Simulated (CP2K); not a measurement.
# PM6 run of C2H9AlOSi (SMILES C[SiH2]C[O][AlH2])

Aim: the vertical electron affinity of C2H9AlOSi at PM6, from 2 runs. 

The calculation is run with CP2K 2026.2.

3 further runs of the same task are left out: 1 that didn't finish, 2 set aside as unsound or not needed.

## (1) The molecule

The species is C2H9AlOSi (14 atoms), meant as a singlet with charge 0. As SMILES, `C[SiH2]C[O][AlH2]`. The shape comes from a force field and isn't a relaxed structure. This is one conformer, not always the lowest.

Bond lengths: C1–Si2 1.799 Å, Si2–C3 1.844 Å, C3–O4 1.381 Å, O4–Al5 1.789 Å, C1–H6 1.152 Å, C1–H7 1.100 Å, C1–H8 1.125 Å, Si2–H9 1.429 Å, Si2–H10 1.482 Å, C3–H11 1.139 Å, C3–H12 1.109 Å, Al5–H13 1.628 Å, Al5–H14 1.595 Å. Some angles: C1–Si2–C3 109.1°, Si2–C3–O4 113.0°, C3–O4–Al5 114.6°, C1–Si2–H9 110.1°, C1–Si2–H10 109.5°, C3–Si2–H9 108.8°, C3–Si2–H10 109.1°, Si2–C1–H6 112.6°, Si2–C1–H7 112.3°, Si2–C1–H8 111.5°.

## (2) The energy at PM6

Input file job.inp:

```
&FORCE_EVAL
    METHOD QUICKSTEP
    &DFT
        CHARGE 0
        MULTIPLICITY 1
        &QS
            METHOD PM6
            EPS_DEFAULT 1.0E-10
            &SE
                &COULOMB
                    CUTOFF [angstrom] 50
                    RC_RANGE [angstrom] 0
                &END COULOMB
                &EXCHANGE
                    CUTOFF [angstrom] 50
                    RC_RANGE [angstrom] 0
                &END EXCHANGE
            &END SE
        &END QS
        &POISSON
            PERIODIC NONE
            POISSON_SOLVER ANALYTIC
        &END POISSON
        &SCF
            SCF_GUESS ATOMIC
            EPS_SCF 1.0E-07
            MAX_SCF 100
            ADDED_MOS 8
            &DIAGONALIZATION
                ALGORITHM STANDARD
            &END DIAGONALIZATION
            &MIXING
                METHOD DIRECT_P_MIXING
                ALPHA 0.4
            &END MIXING
        &END SCF
        &PRINT
            &MOMENTS
                PERIODIC F
                REFERENCE COM
                MAX_MOMENT 1
            &END MOMENTS
            &MO ON
                ENERGIES T
                OCCUPATION_NUMBERS T
                NDIGITS 6
                &EACH
                    QS_SCF 0
                &END EACH
                ADD_LAST NUMERIC
            &END MO
            &HIRSHFELD OFF
            &END HIRSHFELD
        &END PRINT
    &END DFT
    &SUBSYS
        &CELL
            ABC [angstrom] 21.4 21.4 20.9
            PERIODIC NONE
        &END CELL
        &COORD
            UNIT bohr
            C     -3.6498170    -0.5946968    -2.1125248
            Si    -0.8641718    -2.3901256    -1.3555005
            C      1.5321899    -0.2554910     0.0035905
            O      0.7711972     0.8375266     2.2489631
            Al     3.0258295     2.9481617     3.6246837
            H     -3.2467385     1.0208301    -3.5147016
            H     -5.1402440    -1.7701065    -2.9608229
            H     -4.4263055     0.3992991    -0.4004330
            H      0.1451310    -3.5218826    -3.5899127
            H     -1.5038440    -4.3631886     0.5264777
            H      3.2767851    -1.4276881     0.4678962
            H      2.0675494     1.2338022    -1.3706184
            H      2.9971056     5.9203230     2.8275972
            H      4.9907667     1.9078675     5.6599187
        &END COORD
        &TOPOLOGY
            &CENTER_COORDINATES
            &END CENTER_COORDINATES
        &END TOPOLOGY
    &END SUBSYS
&END FORCE_EVAL
&GLOBAL
    PROJECT job
    RUN_TYPE ENERGY
    PRINT_LEVEL MEDIUM
&END GLOBAL
```

Started as:

```sh
$ OMP_NUM_THREADS=1 cp2k.psmp -i job.inp > job.out 2>&1
```

Output:

```text
CP2K| version string:                                       CP2K version 2026.2
[...]
 GLOBAL| Method name                                                        CP2K
[...]
 GLOBAL| Run type                                                         ENERGY
[...]
                             - Atoms:                                         14
[...]
                             - Spherical basis functions:                     39
[...]
 Number of electrons:                                                         30
[...]
     1 P_Mix/Diag. 0.40E+00    0.0     0.68951399       -20.8449723294 -2.08E+01
[...]
    17 DIIS/Diag.  0.42E-07    0.0     0.00000005       -28.7133019737 -5.68E-14
  *** SCF run converged in    17 steps ***
  Core-core repulsion energy [eV]:                           1976.87036962756406
  Core Hamiltonian energy [eV]:                             -1263.22431843798790
  Two-electron integral energy [eV]:                        -2989.94946596960881
  Electronic energy [eV]:                                   -2758.19905142279231
  Total energy [eV]:                                         -781.32868179522814
  Atomic reference energy [eV]:                               781.12845203208667
  Heat of formation [kcal/mol]:                                -4.61740839613236
[...]
 SE_DIPOLE| Moment [Debye]         -1.21056979      -0.86129960       0.96913616
 SE_DIPOLE| Derivative [a.u.]       0.00000000       0.00000000       0.00000000
 ENERGY| Total FORCE_EVAL ( QS ) energy [hartree]            -28.713301973687578
[...]
```

It took 0.28 s on 1 thread of Arm Neoverse V1, shared host.

## (3) The doublet anion

Input file molecule.inp:

```
&FORCE_EVAL
 METHOD QS
 &DFT
  CHARGE -1
  MULTIPLICITY 2
  UNRESTRICTED_KOHN_SHAM T
  &QS
   METHOD PM6
   EPS_DEFAULT 1.0E-10
   &SE
    &COULOMB
     CUTOFF [angstrom] 50
     RC_RANGE [angstrom] 0
    &END
    &EXCHANGE
     CUTOFF [angstrom] 50
     RC_RANGE [angstrom] 0
    &END
   &END
  &END
  # no periodic images
  &POISSON
   PERIODIC NONE
   POISSON_SOLVER ANALYTIC
  &END
  # self-consistent field
  &SCF
   SCF_GUESS ATOMIC
   EPS_SCF 1.0E-07
   MAX_SCF 100
   &DIAGONALIZATION
    ALGORITHM STANDARD
   &END
   &MIXING
    METHOD DIRECT_P_MIXING
    ALPHA 0.4
   &END
  &END
  &PRINT
   &MOMENTS
    PERIODIC F
    REFERENCE COM
    MAX_MOMENT 1
   &END
   &MO ON
    ENERGIES T
    OCCUPATION_NUMBERS T
    NDIGITS 6
    &EACH
     QS_SCF 0
    &END
    ADD_LAST NUMERIC
   &END
   &HIRSHFELD OFF
   &END
  &END
 &END
 # structure
 &SUBSYS
  # box in angstrom
  &CELL
   ABC [angstrom] 21.4 21.4 20.9
   PERIODIC NONE
  &END
  &COORD
   UNIT bohr
   C     -3.6498170    -0.5946968    -2.1125248
   Si    -0.8641718    -2.3901256    -1.3555005
   C      1.5321899    -0.2554910     0.0035905
   O      0.7711972     0.8375266     2.2489631
   Al     3.0258295     2.9481617     3.6246837
   H     -3.2467385     1.0208301    -3.5147016
   H     -5.1402440    -1.7701065    -2.9608229
   H     -4.4263055     0.3992991    -0.4004330
   H      0.1451310    -3.5218826    -3.5899127
   H     -1.5038440    -4.3631886     0.5264777
   H      3.2767851    -1.4276881     0.4678962
   H      2.0675494     1.2338022    -1.3706184
   H      2.9971056     5.9203230     2.8275972
   H      4.9907667     1.9078675     5.6599187
  &END
  &TOPOLOGY
   &CENTER_COORDINATES
   &END
  &END
 &END
&END
&GLOBAL
 PROJECT_NAME molecule
 RUN_TYPE ENERGY
 PRINT_LEVEL MEDIUM
&END
```

Started as:

```sh
$ OMP_NUM_THREADS=1 cp2k.psmp molecule.inp > molecule.out
```

Output:

```text
CP2K| version string:                                       CP2K version 2026.2
[...]
 GLOBAL| Method name                                                        CP2K
[...]
 GLOBAL| Run type                                                         ENERGY
[...]
                             - Atoms:                                         14
[...]
                             - Spherical basis functions:                     39
[...]
 Number of electrons:                                                         16
[...]
     1 P_Mix/Diag. 0.40E+00    0.0     0.35997218       -20.3587239706 -2.04E+01
[...]
    95 DIIS/Diag.  0.37E-07    0.0     0.00000010       -28.6930092858 -5.68E-14
  *** SCF run converged in    95 steps ***
  Core-core repulsion energy [eV]:                           1976.87036962756406
  Core Hamiltonian energy [eV]:                             -1279.82586114382457
  Two-electron integral energy [eV]:                        -2955.64199631661359
  Electronic energy [eV]:                                   -2757.64685930213136
  Total energy [eV]:                                         -780.77648967456730
  Atomic reference energy [eV]:                               781.12845203208667
  Heat of formation [kcal/mol]:                                 8.11644542366645
[...]
 SE_DIPOLE| Moment [Debye]         -3.15814908      -6.47119621      -3.14153148
 SE_DIPOLE| Derivative [a.u.]       0.00000000       0.00000000       0.00000000
 ENERGY| Total FORCE_EVAL ( QS ) energy [hartree]            -28.693009285760652
[...]
```

Wall time 0.56 s (1 thread of Arm Neoverse V1, shared host).

## (4) What came out

Level: PM6.

| quantity | value |
| --- | --- |
| singlet C2H9AlOSi: total energy | -28.71330 Eh |
| singlet C2H9AlOSi: dipole moment | 1.77 D |
| singlet C2H9AlOSi: HOMO energy | -9.38 eV |
| singlet C2H9AlOSi: LUMO energy | 0.76 eV |
| singlet C2H9AlOSi: HOMO–LUMO gap | 10.14 eV |
| singlet C2H9AlOSi: heat of formation | -4.6 kcal/mol |
| doublet anion: total energy | -28.69301 Eh |
| doublet anion: HOMO energy (highest over α and β) | 0.31 eV |
| doublet anion: heat of formation | 8.1 kcal/mol |
| vertical electron affinity (to the doublet anion) | -0.552 eV |

**Reading.** The anion lies 0.55 eV (12.7 kcal/mol) above the neutral: the electron isn't bound at this level. The HOMO (doublet anion) lies at positive energy, 0.31 eV: the electron is unbound at this level or held by a compact basis; values depend on the basis.
